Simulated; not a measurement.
# A two-dimensional sheet of Hf₂NO₂ of the M2XT2-hcp type: a line through a two-coordinate scan, part 2 of 2

One line of a two-coordinate grid on a two-dimensional sheet of Hf₂NO₂ of the M2XT2-hcp type (5 atoms in the cell): lattice constant a of the sheet (both vectors scaled alike) is varied, at thickness: height of O4 above O5, all heights scaled alike = 5.294 Å.

DFT PBE+D3(BJ), scalar-relativistic, plane waves, PAW. Earlier steps stand in the parts before.

## Step 8: The run at (3.129 Å, 5.294 Å)

File input.yaml:

```yaml
crystal:
  lattice:
    - [3.129, 0.0, 0.0]
    - [-1.5645, 2.7097934884, 0.0]
    - [0.0, 0.0, 34.0]
  atoms:
    - { symbol: Hf, position: [0.3333333333, 0.6666666667, 0.5439954393] }
    - { symbol: Hf, position: [0.6666666667, 0.3333333333, 0.4560045607] }
    - { symbol: "N", position: [0.0, 0.0, 0.5] }
    - { symbol: O, position: [0.0, 0.0, 0.5778529412] }
    - { symbol: O, position: [0.0, 0.0, 0.4221470588] }
  periodic: [true, true, false]
basis:
  ecutwfc: 420
kpoints:
  mp_grid: { grid: [15, 15, 1] }
hamiltonian:
  xc: pbe
  pseudopotentials: { kind: paw, paw: { folder: soft_1 } }
  dispersion: d3bj
scf:
  occupations: { method: gaussian, width: 0.1 }
output:
  forces: true
  stress: true
  eigenvalues: true
```

Started as:

```
> dft run input.yaml --threads 1 --pin off --max-ram 3072MiB --backend cpu --events-out ev --progress --plain --runs-dir out
```

Log (excerpt; [...] marks lines left out):

```text
[...]
SCF converged after 11 iterations
Free energy (F): -32970.599691 eV
[...]
E sigma→0 (E₀):  -32970.593120 eV
Entropy (-TS):   -0.013142 eV (-2.628 meV/atom)
Fermi energy:    -6.381596 eV
[...]
--- Forces (eV/Å), atoms counted from 1 ---
  atom   1  Hf     0.00000000     0.00000000    -0.30631697
  atom   2  Hf     0.00000000    -0.00000000     0.30631697
  atom   3  N      0.00000000     0.00000000     0.00000000
  atom   4  O     -0.00000000     0.00000000    -1.25583358
  atom   5  O      0.00000000    -0.00000000     1.25583358
[...]
--- 2D stress c σ (N/m, compression-positive) ---
       -2.486841       0.000000       0.000000
        0.000000      -2.486841       0.000000
        0.000000       0.000000       0.000000
  P = ½ c Tr σ = -2.4868 N/m
--- Band table (eV; the first three rows and the last of 27) ---
[...]
```

Run time: 28 s. Hardware: 1 thread of Arm Neoverse V2, shared host; peak memory 0.62 GiB.

Read from this run: work function 6.38 eV.

## Step 9: Point (3.171 Å, 5.294 Å)

Edit input.yaml of step 8 so:

```diff
@@ -2,4 +2,4 @@
   lattice:
-    - [3.129, 0.0, 0.0]
-    - [-1.5645, 2.7097934884, 0.0]
+    - [3.171, 0.0, 0.0]
+    - [-1.5855, 2.7461665554, 0.0]
     - [0.0, 0.0, 34.0]
```

Started as:

```
> dft run input.yaml --threads 1 --pin off --max-ram 3072MiB --backend cpu --events-out ev --progress --plain --runs-dir out
```

Log (excerpt; [...] marks lines left out):

```text
Warning: RAYON_NUM_THREADS=1 ignored (pool sized by the plan → 1); use --threads N
[...]
[... 5 set-up lines as earlier in the session ...]
[...]
Crystal: 5 atoms, lattice volume = 296.075 Å³
Basis set: ecut = 420 eV, 5765 PW (Γ), exchange–correlation on 48×48×480 points (8 copies of the dense FFT grid, shifted against one another)
Bands: 42, of which v1, the nominal top of the filled ones, is band 35 counted from 1 (34 counted from 0)
[... 1 set-up line as earlier in the session ...]
Space group: P-3m1 (ITA 164), of the structure as read, at distance tolerance 6.7e-5 Å
k-points: 27 of 225
[...]
SCF iter   1: F=—  HF=-32976.323143 eV  |F-HF|=—  |Δ(HF+E_count)|=         —  Δρ=7.88e-2  dr2=2.29e1  ethr=3.10e-3  ⟨swp⟩=10.3  Hψ=6333  notcnv=0  defer=1
[...]
SCF iter  10: F=-32970.525530 eV  HF=-32970.525530 eV  |F-HF|=5.44e-7  |Δ(HF+E_count)|=   1.28e-6  Δρ=6.84e-6  dr2=9.23e-8  ethr=1.45e-10  ⟨swp⟩=21.9  Hψ=11053  notcnv=0
[...]
SCF converged after 10 iterations
Free energy (F): -32970.525530 eV
[...]
E sigma→0 (E₀):  -32970.518696 eV
Entropy (-TS):   -0.013668 eV (-2.734 meV/atom)
Fermi energy:    -6.385410 eV
[...]
--- Forces (eV/Å), atoms counted from 1 ---
  atom   1  Hf     0.00000000    -0.00000000    -0.14219246
  atom   2  Hf    -0.00000000     0.00000000     0.14219246
  atom   3  N      0.00000000    -0.00000000     0.00000000
  atom   4  O      0.00000000    -0.00000000    -1.45327142
  atom   5  O      0.00000000     0.00000000     1.45327142
[...]
--- 2D stress c σ (N/m, compression-positive) ---
       -7.771285      -0.000000       0.000000
       -0.000000      -7.771285      -0.000000
        0.000000       0.000000       0.000000
  P = ½ c Tr σ = -7.7713 N/m
--- Band table (eV; the first three rows and the last of 27) ---
[...]
```

Run time: 29 s. Hardware: 1 thread of Arm Neoverse V2, shared host; peak memory 0.63 GiB.

This gives work function 6.39 eV.

## Step 10: The run at (3.213 Å, 5.294 Å)

Edit input.yaml of step 9 so:

```diff
@@ -2,4 +2,4 @@
   lattice:
-    - [3.171, 0.0, 0.0]
-    - [-1.5855, 2.7461665554, 0.0]
+    - [3.213, 0.0, 0.0]
+    - [-1.6065, 2.7825396224, 0.0]
     - [0.0, 0.0, 34.0]
@@ -26 +26,5 @@
   eigenvalues: true
+  write_density: true
+  write_potential: true
+  elf: true
+  volumetric_format: npy
```

Started as:

```
> dft run input.yaml --threads 1 --pin off --max-ram 3072MiB --backend cpu --events-out ev --progress --plain --runs-dir out
```

Log:

```text
Warning: RAYON_NUM_THREADS=1 ignored (pool sized by the plan → 1); use --threads N
[... 10 set-up lines as earlier in the session ...]
Crystal: 5 atoms, lattice volume = 303.970 Å³
Basis set: ecut = 420 eV, 6005 PW (Γ), exchange–correlation on 48×48×480 points (8 copies of the dense FFT grid, shifted against one another)
Bands: 42, of which v1, the nominal top of the filled ones, is band 35 counted from 1 (34 counted from 0)
[... 2 set-up lines as earlier in the session ...]
k-points: 27 of 225
[... 10 set-up lines as earlier in the session ...]
SCF iter   1: F=—  HF=-32976.313924 eV  |F-HF|=—  |Δ(HF+E_count)|=         —  Δρ=7.82e-2  dr2=2.36e1  ethr=3.10e-3  ⟨swp⟩=10.5  Hψ=6296  notcnv=0
preconditioner: auto → LDOS  [metal: Δε(μ)=0.017 eV  Ē_g=17.397 eV  σ=0.100 eV  W_gap=0.10  n_scr=22 (ndim 8)  ℏωp=17.2 eV  f_vac=0.759  D(μ)=2.64/eV (n_scr^D=12)  β→1.0]
SCF iter   2: F=—  HF=-32974.502391 eV  |F-HF|=—  |Δ(HF+E_count)|=    1.81e0  Δρ=8.60e-2  dr2=2.07e1  ethr=3.10e-3  ⟨swp⟩=5.7  Hψ=3741  notcnv=0  defer=71
SCF iter   3: F=—  HF=-32970.455213 eV  |F-HF|=—  |Δ(HF+E_count)|=    4.05e0  Δρ=1.14e-2  dr2=6.46e-1  ethr=3.10e-3  ⟨swp⟩=4.7  Hψ=3488  notcnv=0  defer=71
SCF iter   4: F=—  HF=-32970.457217 eV  |F-HF|=—  |Δ(HF+E_count)|=   2.00e-3  Δρ=5.18e-3  dr2=9.18e-2  ethr=9.36e-4  ⟨swp⟩=3.8  Hψ=2611  notcnv=0  defer=70
SCF iter   5: F=—  HF=-32970.379958 eV  |F-HF|=—  |Δ(HF+E_count)|=   7.73e-2  Δρ=2.77e-3  dr2=1.86e-2  ethr=1.33e-4  ⟨swp⟩=3.3  Hψ=2949  notcnv=0  defer=70
SCF iter   6: F=—  HF=-32970.378083 eV  |F-HF|=—  |Δ(HF+E_count)|=   1.87e-3  Δρ=8.58e-4  dr2=4.15e-3  ethr=2.70e-5  ⟨swp⟩=3.5  Hψ=2617  notcnv=0  defer=70
SCF iter   7: F=—  HF=-32970.378215 eV  |F-HF|=—  |Δ(HF+E_count)|=   1.32e-4  Δρ=3.49e-4  dr2=3.60e-4  ethr=6.02e-6  ⟨swp⟩=2.4  Hψ=1679  notcnv=0  defer=70
SCF iter   8: F=—  HF=-32970.378261 eV  |F-HF|=—  |Δ(HF+E_count)|=   4.55e-5  Δρ=1.13e-4  dr2=3.37e-5  ethr=5.21e-7  ⟨swp⟩=3.3  Hψ=2540  notcnv=0  defer=70
SCF iter   9: F=—  HF=-32970.378271 eV  |F-HF|=—  |Δ(HF+E_count)|=   1.03e-5  Δρ=4.45e-5  dr2=6.51e-6  ethr=4.88e-8  ⟨swp⟩=3.2  Hψ=2427  notcnv=0  defer=70
SCF iter  10: F=—  HF=-32970.378273 eV  |F-HF|=—  |Δ(HF+E_count)|=   1.90e-6  Δρ=1.62e-5  dr2=3.41e-7  ethr=9.44e-9  ⟨swp⟩=3.2  Hψ=2497  notcnv=0  defer=70
SCF iter  11: F=-32970.378274 eV  HF=-32970.378274 eV  |F-HF|=2.63e-7  |Δ(HF+E_count)|=   8.45e-7  Δρ=3.72e-6  dr2=2.09e-8  ethr=1.45e-10  ⟨swp⟩=32.8  Hψ=18060  notcnv=0
SCF 1 converged in 11 iterations: F = -32970.378274 eV  dr2 = 2.09e-8
  Residual-converged pass: ⟨swp⟩=1.0  Hψ=1244  notcnv=0  max |occ|·‖R‖ = 7.1e-9 eV (tolerance 1.0e-8 eV)  dr2=2.09e-8  dr2_onsite=1.79e-9  max |Δocc| = 5.1e-11
WARN: The output density's exchange-correlation potential varies sharply where the density is thin. Do not read a vacuum level from v_tot or v_xc, or from such a field of the output density. On a cell that repeats whose density bears no net charge and no dipole along the vacuum's axis use v_es (v_loc + v_h of the components); under efield.dipole_correction with no amplitude use v_es + v_field, which holds any external_charges[].barrier, or the levels of the report's work_function block, which leave it out; under a non-zero efield.amplitude the vacuum is tilted and has no level; on a cell that repeats and bears such a dipole with no correction it is tilted too, and efield.dipole_correction with no amplitude gives each side of its ramp a level where efield: is served; in a cell that repeats whose density bears a net charge (total_charge, or a fill off its count) it is curved and has none; of a slab under crystal.periodic whose density bears no net charge use v_es, which has a level on each side, short of where the two are joined; of another it falls or rises all the way out and has none; of a slab beside external_charges read slab_vacuum_level instead, which it has where they leave it neutral. The grid or the basis barely resolves most such structure, and the values can differ between equally converged runs; as a rule a tighter scf.convergence.dr2_threshold does not remove it. Where the density itself ripples (under the LDA too) a higher basis.ecutwfc lessens it. The files hold the spikes' plane waves up to the density's cutoff. Files: v_tot_of_output_density and the like, and their columns of v_z.tsv (output.write_potential); v_xc_of_output_density and the like, and their columns of v_comp_z.tsv (output.write_potential_components). Measured: with its Gaussian average of σ = 0.25 Å subtracted twice, the exchange-correlation potential is over 0.1 eV at 6 of the grid points where the equally averaged density (valence and model cores) is under 1e-3 e/Å³, and 0.116 eV at the most among them, at an averaged density of 7.8e-9 e/Å³. The input density's (outcome.potential() and, of a run that writes arrays, v_tot and v_xc) is over 0.1 eV, so measured, at 1924 points of its own thin density, 0.162 eV at the most. See output.write_potential in the manual, Limitations
SCF converged after 11 iterations
Free energy (F): -32970.378274 eV
Harris-Foulkes:  -32970.378274 eV  (|F-HF|=2.63e-7)
Internal energy: -32970.364227 eV  (E = F + TS)
E sigma→0 (E₀):  -32970.371251 eV
Entropy (-TS):   -0.014047 eV (-2.809 meV/atom)
Fermi energy:    -6.386679 eV
--- Per-component energies (eV) ---
  E_band       = -1587.235223
  E_kinetic    = 1265.152078
  E_local      = -325800.371490  (includes V_loc(G=0)·N_el)
  E_nonlocal   = 261.186899
  E_hartree    = 161835.799178
  E_xc         = -731.862152
  E_vxc        = -762.704743  (∫ρ·V_xc dr)
  E_paw        = -15846.509890  (= ΣΔE_a)
  E_vpaw       = -222.113606  (= ΣTr[D̂ρ^β])
  E_aug_tail   = 0.002513  (compensation charges beyond the density's cutoff)
  E_ewald      = 146047.146700
  E_disp       = -0.908064  (pairwise vdW)
  E_smearing   = -0.014047  (= −TS)
  E_closure    = 0.000000  (closes the sum)
  Σ components = -32970.378274   (vs F -32970.378274, Δ=0.00e0)
--- Forces (eV/Å), atoms counted from 1 ---
  atom   1  Hf     0.00000000     0.00000000     0.00045180
  atom   2  Hf     0.00000000    -0.00000000    -0.00045180
  atom   3  N      0.00000000     0.00000000     0.00000000
  atom   4  O     -0.00000000     0.00000000    -1.61868504
  atom   5  O      0.00000000    -0.00000000     1.61868504
  max |Σ_I F_I| component: 2.22e-16 eV/Å
--- 2D stress c σ (N/m, compression-positive) ---
      -12.443971       0.000000       0.000000
        0.000000     -12.443971       0.000000
        0.000000       0.000000       0.000000
  P = ½ c Tr σ = -12.4440 N/m
--- Band table (eV; the first three rows and the last of 27) ---
  k-point 0: bands = ["-68.9624", "-68.9548", "-37.7618", "-37.5666", "-37.3379", "-37.3379", "-37.3267", "-37.3267", "-24.8084", "-24.6655", "-20.9425", "-18.8826", "-18.8598", "-18.8598", "-18.8572", "-18.8495", "-18.8495", "-18.8324", "-18.8187", "-18.8187", "-18.8153", "-18.8153", "-18.7996", "-18.7993", "-18.7924", "-12.8037", "-10.8581", "-10.4969", "-10.4969", "-10.3868", "-10.3868", "-9.0074", "-9.0074", "-8.2166", "-4.9981", "-4.1927", "-4.0165", "-3.9966", "-3.9966", "-2.3644", "-2.3644", "-2.0557"]
  k-point 1: bands = ["-68.9608", "-68.9534", "-37.7536", "-37.5648", "-37.3658", "-37.3564", "-37.3448", "-37.3319", "-24.7778", "-24.6464", "-20.9333", "-18.8809", "-18.8590", "-18.8582", "-18.8548", "-18.8506", "-18.8483", "-18.8296", "-18.8206", "-18.8195", "-18.8161", "-18.8153", "-18.8023", "-18.8019", "-18.7911", "-12.7358", "-10.8018", "-10.6318", "-10.4730", "-10.4536", "-10.3660", "-9.1358", "-9.0726", "-8.1945", "-4.8232", "-4.7176", "-4.0995", "-3.9545", "-3.3523", "-2.5737", "-2.2726", "-1.9041"]
  k-point 2: bands = ["-68.9562", "-68.9492", "-37.7303", "-37.5646", "-37.4467", "-37.4317", "-37.3639", "-37.3471", "-24.6955", "-24.5946", "-20.9036", "-18.8762", "-18.8560", "-18.8536", "-18.8520", "-18.8490", "-18.8449", "-18.8253", "-18.8225", "-18.8213", "-18.8183", "-18.8172", "-18.8098", "-18.8075", "-18.7874", "-12.5495", "-10.9837", "-10.7155", "-10.5940", "-10.3419", "-10.3117", "-9.4485", "-9.2348", "-8.1673", "-5.3602", "-4.6763", "-3.8182", "-3.6233", "-3.1946", "-2.2083", "-2.0493", "-1.9835"]
  k-point 26: bands = ["-68.9181", "-68.9181", "-37.8693", "-37.8110", "-37.7313", "-37.7313", "-37.4918", "-37.4918", "-24.2635", "-24.2597", "-20.4468", "-18.8707", "-18.8707", "-18.8403", "-18.8403", "-18.8328", "-18.8306", "-18.8304", "-18.8304", "-18.8251", "-18.8251", "-18.8211", "-18.8211", "-18.7965", "-18.7102", "-11.9316", "-11.9316", "-11.1863", "-10.8852", "-10.8852", "-9.9005", "-9.9005", "-9.6321", "-8.5606", "-5.6773", "-5.6773", "-2.8853", "-2.8853", "-1.7455", "-0.6163", "-0.6076", "-0.6076"]
```

Run time: 41 s. Hardware: 1 thread of Arm Neoverse V2, shared host; peak memory 0.64 GiB.

Read from this run: work function 6.39 eV.

Plane-averaged electrostatic potential energy of an electron across the slab, counted from the Fermi level:

z (Å), V (eV) and a bar:
```
     8.50       6.39 ##############################
     8.78       6.39 ##############################
     9.07       6.39 ##############################
     9.63       6.39 ##############################
     9.92       6.39 ##############################
    10.20       6.39 ##############################
    10.48       6.39 ##############################
    11.05       6.39 ##############################
    11.33       6.39 ##############################
    11.62       6.39 ##############################
    11.90       6.38 ##############################
    12.18       6.38 ##############################
    12.75       6.31 ##############################
    13.03       6.18 ##############################
    13.32       5.82 #############################
    13.60       4.81 ###########################
    14.17      -3.62 ##############
    14.45      -6.89 #########
    14.73      -9.20 #####
    15.02     -10.76 ###
    15.30     -12.33 
    15.87     -11.43 #
    16.15      -7.84 #######
    16.43      -4.80 ############
    16.72      -5.48 ###########
    17.28      -5.48 ###########
    17.57      -4.80 ############
    17.85      -7.84 #######
    18.13     -11.43 #
    18.70     -12.33 
    18.98     -10.76 ###
    19.27      -9.20 #####
    19.55      -6.89 #########
    19.83      -3.62 ##############
    20.40       4.81 ###########################
    20.68       5.82 #############################
    20.97       6.18 ##############################
    21.25       6.31 ##############################
    21.82       6.38 ##############################
    22.10       6.38 ##############################
    22.38       6.39 ##############################
    22.67       6.39 ##############################
    22.95       6.39 ##############################
    23.52       6.39 ##############################
    23.80       6.39 ##############################
    24.08       6.39 ##############################
    24.37       6.39 ##############################
    24.93       6.39 ##############################
    25.22       6.39 ##############################
    25.50       6.39 ##############################
```

Density in a lattice plane of the grid's cell (edges 3.21 and 34.00 Å, at 0.000 of the third edge), which holds N and O.

Values in e/Å³, 12 rows by 6 columns:
```
0.00 0.00 0.00 0.00 0.00 0.00
0.00 0.00 0.00 0.00 0.00 0.00
0.00 0.00 0.00 0.00 0.00 0.00
0.00 0.00 0.00 0.00 0.00 0.00
7.63 2.20 0.24 0.07 0.24 2.20
3.26 1.96 0.33 0.14 0.33 1.96
7.63 2.20 0.24 0.07 0.24 2.20
0.00 0.00 0.00 0.00 0.00 0.00
0.00 0.00 0.00 0.00 0.00 0.00
0.00 0.00 0.00 0.00 0.00 0.00
0.00 0.00 0.00 0.00 0.00 0.00
0.00 0.00 0.00 0.00 0.00 0.00
```
Columns run along the first of these edges and rows up along the second, over one cell in 6 and 12 even steps from the bottom left corner. Atoms in the plane (fractional): N at (0.00, 0.50), O at (0.00, 0.58), O at (0.00, 0.42).

ELF in the same plane.

Values, 12 rows by 6 columns:
```
0.00 0.00 0.00 0.00 0.00 0.00
0.00 0.00 0.00 0.00 0.00 0.00
0.00 0.00 0.00 0.00 0.00 0.00
0.00 0.00 0.00 0.00 0.00 0.00
0.50 0.81 0.47 0.04 0.47 0.81
0.01 0.74 0.54 0.14 0.54 0.74
0.50 0.81 0.47 0.04 0.47 0.81
0.00 0.00 0.00 0.00 0.00 0.00
0.00 0.00 0.00 0.00 0.00 0.00
0.00 0.00 0.00 0.00 0.00 0.00
0.00 0.00 0.00 0.00 0.00 0.00
0.00 0.00 0.00 0.00 0.00 0.00
```
Columns run along the first of these edges and rows up along the second, over one cell in 6 and 12 even steps from the bottom left corner. Atoms in the plane (fractional): N at (0.00, 0.50), O at (0.00, 0.58), O at (0.00, 0.42).

Both are smooth fields of the valence electrons: close to the nuclei they are not physical.

Maxima of ELF outside the ion cores: 0.87 beside O, off the lines to its neighbours, 0.6 Å from O; 0.83 in the shell around N, 0.7 Å from N.

## Step 11: Point (3.255 Å, 5.294 Å)

Edit input.yaml of step 10 so:

```diff
@@ -2,4 +2,4 @@
   lattice:
-    - [3.213, 0.0, 0.0]
-    - [-1.6065, 2.7825396224, 0.0]
+    - [3.255, 0.0, 0.0]
+    - [-1.6275, 2.8189126893, 0.0]
     - [0.0, 0.0, 34.0]
@@ -26,5 +26 @@
   eigenvalues: true
-  write_density: true
-  write_potential: true
-  elf: true
-  volumetric_format: npy
```

Started as:

```
> dft run input.yaml --threads 1 --pin off --max-ram 3072MiB --backend cpu --events-out ev --progress --plain --runs-dir out
```

Log (excerpt; [...] marks lines left out):

```text
Warning: RAYON_NUM_THREADS=1 ignored (pool sized by the plan → 1); use --threads N
[...]
[... 5 set-up lines as earlier in the session ...]
[...]
Crystal: 5 atoms, lattice volume = 311.969 Å³
Basis set: ecut = 420 eV, 6233 PW (Γ), exchange–correlation on 48×48×480 points (8 copies of the dense FFT grid, shifted against one another)
Bands: 42, of which v1, the nominal top of the filled ones, is band 35 counted from 1 (34 counted from 0)
[... 1 set-up line as earlier in the session ...]
Space group: P-3m1 (ITA 164), of the structure as read, at distance tolerance 6.8e-5 Å
k-points: 27 of 225
[...]
SCF iter   1: F=—  HF=-32976.246410 eV  |F-HF|=—  |Δ(HF+E_count)|=         —  Δρ=7.77e-2  dr2=2.43e1  ethr=3.10e-3  ⟨swp⟩=10.3  Hψ=6126  notcnv=0
[...]
SCF iter  11: F=-32970.164592 eV  HF=-32970.164592 eV  |F-HF|=2.88e-7  |Δ(HF+E_count)|=   1.03e-6  Δρ=3.94e-6  dr2=2.86e-8  ethr=1.45e-10  ⟨swp⟩=24.7  Hψ=10598  notcnv=0
[...]
SCF converged after 11 iterations
Free energy (F): -32970.164592 eV
[...]
E sigma→0 (E₀):  -32970.157440 eV
Entropy (-TS):   -0.014304 eV (-2.861 meV/atom)
Fermi energy:    -6.386120 eV
[...]
--- Forces (eV/Å), atoms counted from 1 ---
  atom   1  Hf    -0.00000000     0.00000000     0.12362863
  atom   2  Hf    -0.00000000    -0.00000000    -0.12362863
  atom   3  N     -0.00000000     0.00000000     0.00000000
  atom   4  O     -0.00000000     0.00000000    -1.75543426
  atom   5  O     -0.00000000    -0.00000000     1.75543426
[...]
--- 2D stress c σ (N/m, compression-positive) ---
      -16.559420       0.000000       0.000000
        0.000000     -16.559420       0.000000
        0.000000       0.000000       0.000000
  P = ½ c Tr σ = -16.5594 N/m
--- Band table (eV; the first three rows and the last of 27) ---
[...]
```

Run time: 31 s. Hardware: 1 thread of Arm Neoverse V2, shared host; peak memory 0.63 GiB.

This gives work function 6.39 eV.

## Step 12: What came out

This closing draws on all 2 parts.

```
lattice constant a of the sheet (both vectors scaled alike) (Å)  step  energy (meV/atom)  slope (meV/atom per Å)  work function of the top face (eV)
                                                          3.004     3                 57                   −1136                               6.352
                                                          3.046     6                 19                    −659                               6.365
                                                          3.088     7                1.0                    −222                               6.375
                                                          3.129     8                  0                     168                               6.382
                                                          3.171     9                 15                     533                               6.385
                                                          3.213    10                 44                     864                               6.387
                                                          3.255    11                 87                    1165                               6.386
```

Energies count from the lowest point of the line. Slopes come from the forces (and the stress, where the cell changes), not from differences of energies.

| run | outcome |
| --- | --- |
| step 4, run with max_iter 3 (against step 3) | not converged, 3 SCF cycles |

Along the line the energy is lowest at 3.129 Å. A fit to energies and slopes at the lowest point and its two neighbours puts the minimum at 3.1108 Å, with a curvature of about 9500 meV/atom per Å². The highest point computed, at 3.255 Å, lies 87 meV/atom above the lowest. This is one cut through a surface in two coordinates; the map's lowest point lies off it. The runs treat Hf without spin-orbit coupling. Spin polarisation is off in the runs that give these values; a magnetic solution could lie lower.
